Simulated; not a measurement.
# CsHf: candidate structures, part 4 of 4

Which of 2 starting structures gives the lowest energy for CsHf? Each is relaxed alike.

DFT PBE, scalar-relativistic, plane waves, PAW.

### Step 10. What came out


The summary covers parts 1 to 4.

Formation energies count from the elements, computed with the same settings in runs not shown here.

| candidate | start | space group at the end | atoms | volume (Å³/atom) | energy above the lowest (meV/atom) | gap on the mesh (eV) | formation energy (eV/atom) |
| --- | --- | --- | --- | --- | --- | --- | --- |
| B | tungsten carbide type (P-6m2, No. 187) | P-6m2 | 2 | 34.27 | 0.0 | 0.00 | +1.332 |
| A | rock salt type (Fm-3m, No. 225) | Fm-3m | 2 | 44.05 | 1176.4 | 0.00 | +2.509 |

**Reading.** B (P-6m2) is lowest, 1176 meV/atom under A. The ranking holds among these candidates alone. The lowest formation energy here, +1.33 eV/atom, is positive, so the elements lie lower than the structures tried; another structure of the compound can lie lower. The runs treat Hf without spin-orbit coupling.

Time and hardware: 7 timed runs behind this (inputs of 2 atoms) took 1.8 s to 1.9 min of wall time each (median 17 s), on one thread of Arm Neoverse V1. The hosts were shared with other jobs. The program was a development build.
